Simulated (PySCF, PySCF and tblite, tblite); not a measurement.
# C8H11FO: conformers and averaged spectra, part 2 of 2

PySCF and tblite. Atoms count from 0.

## (3) Shieldings, conformer 1: PBE0/6-31G*

The job: settings as JSON, then the geometry in Å.

```
{"job": {"xc": "PBE0", "basis": "6-31G*", "kind": "nmr", "pop": true}, "charge": 0, "multiplicity": 1}
C      2.775927    -0.555739    -0.549071
O      1.580455     0.163855    -0.693073
C      0.521007    -0.240942     0.173503
C     -0.117051    -1.529061    -0.267325
C     -1.413706    -1.679431    -0.470500
C     -2.413341    -0.588783    -0.279176
C     -1.774330     0.724837     0.023823
C     -0.475901     0.891345     0.221437
C      0.142648     2.229227     0.509557
F     -0.798905     3.217402     0.648972
H      2.681124    -1.594462    -0.883296
H      3.510159    -0.050331    -1.174185
H      3.120081    -0.550190     0.493562
H      0.948039    -0.383821     1.188428
H      0.562338    -2.354606    -0.424081
H     -1.809371    -2.634717    -0.788449
H     -3.027759    -0.493752    -1.181440
H     -3.101423    -0.858064     0.531802
H     -2.437731     1.576187     0.082275
H      0.713294     2.202173     1.446378
H      0.805529     2.525815    -0.310444
```

Standard output:

```text
coarse grid: 17680 points
cycle   1  E = -485.8847868470  dE =  1.497e+00  |g| = 7.286e-01  |ddm| = 4.291e+00
cycle   2  E = -485.8126951843  dE =  7.209e-02  |g| = 9.815e-01  |ddm| = 1.646e+00
cycle   3  E = -485.9902916984  dE = -1.776e-01  |g| = 1.023e-01  |ddm| = 1.012e+00
cycle   4  E = -485.9922267600  dE = -1.935e-03  |g| = 4.278e-02  |ddm| = 1.412e-01
cycle   5  E = -485.9926300334  dE = -4.033e-04  |g| = 1.355e-02  |ddm| = 5.132e-02
cycle   6  E = -485.9926700689  dE = -4.004e-05  |g| = 5.315e-03  |ddm| = 1.687e-02
cycle   7  E = -485.9926770320  dE = -6.963e-06  |g| = 1.137e-03  |ddm| = 6.062e-03
final grid: 171568 points
cycle   8  E = -485.9206285462  dE = -4.144e-05  |g| = 1.166e-02  |ddm| = 3.756e-02
cycle   9  E = -485.9206074716  dE =  2.107e-05  |g| = 1.594e-02  |ddm| = 2.484e-02
cycle  10  E = -485.9206591281  dE = -5.166e-05  |g| = 1.632e-03  |ddm| = 1.429e-02
cycle  11  E = -485.9206597241  dE = -5.960e-07  |g| = 2.656e-04  |ddm| = 1.937e-03
cycle  12  E = -485.9206597351  dE = -1.099e-08  |g| = 1.488e-04  |ddm| = 4.191e-04
cycle  13  E = -485.9206597397  dE = -4.565e-09  |g| = 4.054e-05  |ddm| = 1.607e-04
cycle  14  E = -485.9206597401  dE = -3.706e-10  |g| = 1.423e-05  |ddm| = 5.026e-05
converged SCF energy = -485.9206597401

GIAO shielding tensors (ppm)
atom      isotropic    diamagn.    paramagn.     s11        s22        s33       span
  0 C      141.281     243.663    -102.382    109.110    124.071    190.662     81.552
  1 O      300.573     392.341     -91.768    279.777    281.408    340.534     60.756
  2 C      124.464     246.956    -122.492    102.250    106.689    164.453     62.203
  3 C       78.254     256.171    -177.917    -24.124     82.218    176.668    200.792
  4 C       73.872     253.005    -179.133    -24.983     73.152    173.446    198.429
  5 C      167.789     250.578     -82.789    147.535    175.826    180.005     32.470
  6 C       81.025     255.078    -174.053    -11.298     73.424    180.948    192.246
  7 C       66.205     251.670    -185.464    -28.477     70.607    156.486    184.964
  8 C      114.829     246.239    -131.410     84.664     95.065    164.757     80.093
  9 F      444.304     466.743     -22.439    406.937    454.411    471.563     64.627
 10 H       28.677      29.132      -0.455     23.968     27.350     34.713     10.745
 11 H       28.752      28.803      -0.050     24.771     26.530     34.956     10.184
 12 H       29.302      29.086       0.216     25.436     27.532     34.937      9.500
 13 H       28.041      32.042      -4.001     26.447     27.406     30.268      3.821
 14 H       26.110      30.754      -4.644     23.065     25.248     30.017      6.952
 15 H       26.340      28.883      -2.543     23.844     26.718     28.458      4.613
 16 H       29.645      29.498       0.147     25.392     28.375     35.169      9.777
 17 H       29.720      29.293       0.427     25.574     27.890     35.697     10.123
 18 H       26.391      30.509      -4.118     22.938     25.785     30.450      7.511
 19 H       27.340      29.338      -1.999     22.539     28.571     30.909      8.370
 20 H       26.763      29.340      -2.576     20.942     27.961     31.387     10.446
```

Run time: 26 s. Hardware: 1 thread of Arm Neoverse V2, shared host; peak memory 0.94 GiB.

This run: HOMO -6.84 eV, LUMO 0.68 eV; dipole 2.38 D.

## (4) Shieldings, conformer 2: PBE0/6-31G*

The job: settings as JSON, then the geometry in Å.

```
{"job": {"xc": "PBE0", "basis": "6-31G*", "kind": "nmr", "pop": false}, "charge": 0, "multiplicity": 1}
C      2.655074     0.941721     0.040292
O      1.428989     0.480858    -0.462208
C      0.367634     0.433164     0.496575
C      0.527099    -0.714054     1.454613
C     -0.249491    -1.782910     1.450510
C     -1.409571    -1.957342     0.527541
C     -1.693046    -0.732058    -0.275143
C     -0.913826     0.338874    -0.293136
C     -1.229739     1.553651    -1.115664
F     -1.500220     2.634283    -0.297019
H      2.542705     1.916724     0.531994
H      3.103131     0.236567     0.748953
H      3.314309     1.045137    -0.820286
H      0.370419     1.384216     1.061731
H      1.348377    -0.634075     2.152801
H     -0.075871    -2.590359     2.149297
H     -1.212547    -2.796360    -0.150884
H     -2.300555    -2.231440     1.103822
H     -2.599395    -0.752971    -0.866247
H     -0.367493     1.837975    -1.727755
H     -2.114902     1.405341    -1.740483
```

Standard output:

```text
coarse grid: 17680 points
cycle   1  E = -485.8814696202  dE =  1.480e+00  |g| = 7.333e-01  |ddm| = 4.283e+00
cycle   2  E = -485.8085133686  dE =  7.296e-02  |g| = 9.915e-01  |ddm| = 1.592e+00
cycle   3  E = -485.9882083051  dE = -1.797e-01  |g| = 1.010e-01  |ddm| = 9.794e-01
cycle   4  E = -485.9900650265  dE = -1.857e-03  |g| = 4.136e-02  |ddm| = 1.362e-01
cycle   5  E = -485.9904234348  dE = -3.584e-04  |g| = 1.153e-02  |ddm| = 4.923e-02
cycle   6  E = -485.9904485028  dE = -2.507e-05  |g| = 4.917e-03  |ddm| = 1.452e-02
cycle   7  E = -485.9904542187  dE = -5.716e-06  |g| = 1.185e-03  |ddm| = 5.548e-03
final grid: 171568 points
cycle   8  E = -485.9193372982  dE = -4.177e-05  |g| = 1.231e-02  |ddm| = 3.449e-02
cycle   9  E = -485.9193130231  dE =  2.428e-05  |g| = 1.692e-02  |ddm| = 2.612e-02
cycle  10  E = -485.9193714330  dE = -5.841e-05  |g| = 1.733e-03  |ddm| = 1.491e-02
cycle  11  E = -485.9193721067  dE = -6.737e-07  |g| = 3.156e-04  |ddm| = 1.905e-03
cycle  12  E = -485.9193721241  dE = -1.742e-08  |g| = 1.612e-04  |ddm| = 4.194e-04
cycle  13  E = -485.9193721301  dE = -6.021e-09  |g| = 4.210e-05  |ddm| = 1.908e-04
cycle  14  E = -485.9193721305  dE = -4.134e-10  |g| = 1.576e-05  |ddm| = 5.708e-05
converged SCF energy = -485.9193721305

GIAO shielding tensors (ppm)
atom      isotropic    diamagn.    paramagn.     s11        s22        s33       span
  0 C      141.271     243.777    -102.506    109.195    124.209    190.409     81.214
  1 O      296.854     393.544     -96.691    271.473    275.465    343.623     72.150
  2 C      127.066     245.350    -118.284    102.997    107.170    171.030     68.033
  3 C       76.321     255.974    -179.653    -27.909     79.249    177.624    205.533
  4 C       72.085     252.765    -180.680    -27.536     72.896    170.897    198.433
  5 C      167.456     250.334     -82.878    147.879    175.758    178.731     30.852
  6 C       70.562     256.546    -185.983    -21.724     72.550    160.862    182.586
  7 C       65.425     251.708    -186.282    -34.013     64.398    165.891    199.903
  8 C      114.203     244.114    -129.910     87.129     99.377    156.104     68.975
  9 F      427.286     470.880     -43.594    396.637    415.456    469.764     73.127
 10 H       29.103      29.097       0.006     25.293     27.327     34.689      9.396
 11 H       28.631      29.233      -0.602     23.900     27.324     34.669     10.768
 12 H       28.704      29.074      -0.370     24.743     26.350     35.020     10.277
 13 H       27.675      31.498      -3.822     25.733     27.503     29.791      4.058
 14 H       25.935      30.198      -4.263     23.298     25.178     29.328      6.030
 15 H       26.276      28.591      -2.315     23.849     26.581     28.398      4.549
 16 H       29.637      29.891      -0.253     26.204     27.582     35.127      8.924
 17 H       29.810      29.026       0.784     25.291     28.540     35.599     10.307
 18 H       26.385      31.013      -4.628     23.839     26.016     29.299      5.459
 19 H       26.856      29.435      -2.579     24.186     27.650     28.733      4.547
 20 H       27.679      28.711      -1.032     23.748     28.076     31.214      7.466
```

Run time: 25 s. Hardware: 1 thread of Arm Neoverse V2, shared host; peak memory 0.8 GiB.

This run: HOMO -7.03 eV, LUMO 0.43 eV; dipole 1.77 D.

## (5) Boltzmann average: properties at PBE0/6-31G*

The job: settings as JSON, then the geometry in Å.

```
{"job": {"study": "conf", "smiles": "CO[C@@H]1C=CCC=C1CF", "search": {"seed": 2596, "n_embed": 90, "ff_keep": 18, "window": 3.0, "nmax": 10, "temps": [180, 230, 298.15, 330, 400], "t_ref": 298.15, "order": 0.0005}, "level": {"nmr": {"xc": "PBE0", "basis": "6-31G*"}}, "kind": "conf"}, "charge": 0, "multiplicity": 1}
C      2.775927    -0.555739    -0.549071
O      1.580455     0.163855    -0.693073
C      0.521007    -0.240942     0.173503
C     -0.117051    -1.529061    -0.267325
C     -1.413706    -1.679431    -0.470500
C     -2.413341    -0.588783    -0.279176
C     -1.774330     0.724837     0.023823
C     -0.475901     0.891345     0.221437
C      0.142648     2.229227     0.509557
F     -0.798905     3.217402     0.648972
H      2.681124    -1.594462    -0.883296
H      3.510159    -0.050331    -1.174185
H      3.120081    -0.550190     0.493562
H      0.948039    -0.383821     1.188428
H      0.562338    -2.354606    -0.424081
H     -1.809371    -2.634717    -0.788449
H     -3.027759    -0.493752    -1.181440
H     -3.101423    -0.858064     0.531802
H     -2.437731     1.576187     0.082275
H      0.713294     2.202173     1.446378
H      0.805529     2.525815    -0.310444
```

Standard output:

```text
conformer  sym    E(xTB)   E(DFT)   G(298.15 K)  weight  dipole/D
    1     C1      0.000    0.000    0.000   0.8665    2.380
    2     C1      0.483    0.780    1.108   0.1335    1.766

mean shielding (ppm) by class
class atoms           180 K      230 K   298.15 K      330 K      400 K
  0 C  0             141.28     141.28     141.28    141.279    141.279
  1 O  1            300.372    300.238    300.076    300.011    299.891
  2 C  2            124.605    124.698    124.811    124.857    124.941
  3 C  3             78.149      78.08     77.996     77.962       77.9
  4 C  4             73.775     73.711     73.633     73.602     73.544
  5 C  5            167.771    167.759    167.745    167.739    167.728
  6 C  6             80.459     80.084     79.627     79.445     79.107
  7 C  7             66.163     66.135     66.101     66.088     66.062
  8 C  8            114.795    114.772    114.745    114.734    114.714
  9 F  9            443.383    442.773    442.031    441.734    441.185
 10 H  10,11,12      28.905     28.902     28.897     28.896     28.893
 11 H  13            28.021     28.008     27.992     27.985     27.974
 12 H  14              26.1     26.094     26.086     26.083     26.078
 13 H  15            26.337     26.334     26.332      26.33     26.328
 14 H  16            29.645     29.645     29.644     29.644     29.644
 15 H  17            29.725     29.728     29.732     29.734     29.737
 16 H  18            26.391     26.391      26.39      26.39      26.39
 17 H  19            27.314     27.296     27.275     27.267     27.251
 18 H  20            26.813     26.846     26.886     26.902     26.931
```

The search (ETKDG, MMFF94s, GFN2-xTB) embedded 90 structures, kept 3 distinct ones after the force field and 3 after xTB; 2 were carried on (window 3.0 kcal/mol at the search's own energies). Energies: PBE0/6-31G* with D3(BJ).

Conformer by conformer (298 K):

```tsv
no.	group	mirror pair	ΔE xTB	ΔE DFT	ΔG	weight (%)	μ (D)	C0–O1–C2–C3 (°)	C2–C7–C8–F9 (°)	A, B, C (GHz)
1	C1	no	0.00	0.00	0.00	86.6	2.38	-76	-175	1.50, 1.24, 0.71
2	C1	no	0.48	0.78	1.11	13.4	1.77	-74	-67	1.46, 1.29, 0.78
```

Energies in kcal/mol. ΔG holds xTB vibrations and rotation, symmetry numbers and mirror pairs.

Weights (%) by temperature:

```tsv
no.	180 K	230 K	298 K	330 K	400 K
1	94.6	91.0	86.6	84.9	81.7
2	5.4	9.0	13.4	15.1	18.3
```

How the weights hang on the way they are made:

```tsv
scheme	1	2	mean μ (D)
DFT free energy	87	13	2.30
DFT energy, symmetry counted	79	21	2.25
DFT energy alone	79	21	2.25
xTB energy, symmetry counted	69	31	2.19
xTB free energy	80	20	2.26
lowest conformer only	100	0	2.38
equal weights	50	50	2.07
```

Shifts against references run at the same level ($^{19}$F CFCl3 192.5, $^{17}$O H2O 326.0, $^{1}$H TMS 32.41, $^{13}$C TMS 196.4 ppm of shielding), by class of atoms, at 298 K:

```tsv
atoms	environment	no. 1	no. 2	average
C7	fully substituted alkene carbon	130.2	131.0	130.3
C4	alkene CH	122.5	124.3	122.8
C3	alkene CH	118.1	120.1	118.4
C6	alkene CH	115.4	125.8	116.8
C8	allylic sp3 CH2 bonded to F	81.6	82.2	81.6
C2	allylic sp3 CH bonded to O	71.9	69.3	71.6
C0	methyl carbon bonded to O	55.1	55.1	55.1
C5	allylic sp3 CH2	28.6	28.9	28.6
H14	hydrogen on an alkene CH	6.30	6.48	6.33
H15	hydrogen on an alkene CH	6.07	6.14	6.08
H18	hydrogen on an alkene CH	6.02	6.03	6.02
H20	hydrogen on an allylic sp3 CH2 bonded to F	5.65	4.73	5.53
H19	hydrogen on an allylic sp3 CH2 bonded to F	5.07	5.56	5.14
H13	hydrogen on an allylic sp3 CH bonded to O	4.37	4.74	4.42
H10, H11, H12	hydrogen on a methyl carbon bonded to O	3.50	3.60	3.52
H16	hydrogen on an allylic sp3 CH2	2.77	2.77	2.77
H17	hydrogen on an allylic sp3 CH2	2.69	2.60	2.68
O1	ether oxygen	25.4	29.1	25.9
F9	fluorine on an sp3 carbon	-251.8	-234.7	-249.5
```

Effective distances for nuclear Overhauser effects, ⟨r⁻⁶⟩^(−1/6) over all pairs of two classes (Å): H16···H17 1.75; H19···H20 1.79; H14···H15 2.42; H15···H16 2.50; H16···H18 2.51; H15···H17 2.55; H17···H18 2.55; H13···H14 2.56.

## (6) Results

What follows sums up all 2 parts.

| quantity | value |
| --- | --- |
| conformers | 2; the first in weight is no. 1 (C1), 87 % at 298 K |
| root-mean-square dipole | 2.31 D |
| averaged $^{13}$C shifts (PBE0/6-31G*) | 130.3, 122.8, 118.4, 116.8, 81.6, 71.6, 55.1, 28.6 ppm |
| averaged $^{1}$H shifts (PBE0/6-31G*) | 6.33, 6.08, 6.02, 5.53, 5.14, 4.42, 3.52, 2.77, 2.68 ppm |
| averaged $^{19}$F shifts (PBE0/6-31G*) | -249.5 ppm |

Conformer 1 leads with 87 % at 298 K, and its share goes from 95 % at 180 K to 82 % at 400 K. Among conformers over 5 %, C6 differs by 10.5 ppm, while the average moves by 1.4 ppm from 180 to 400 K.
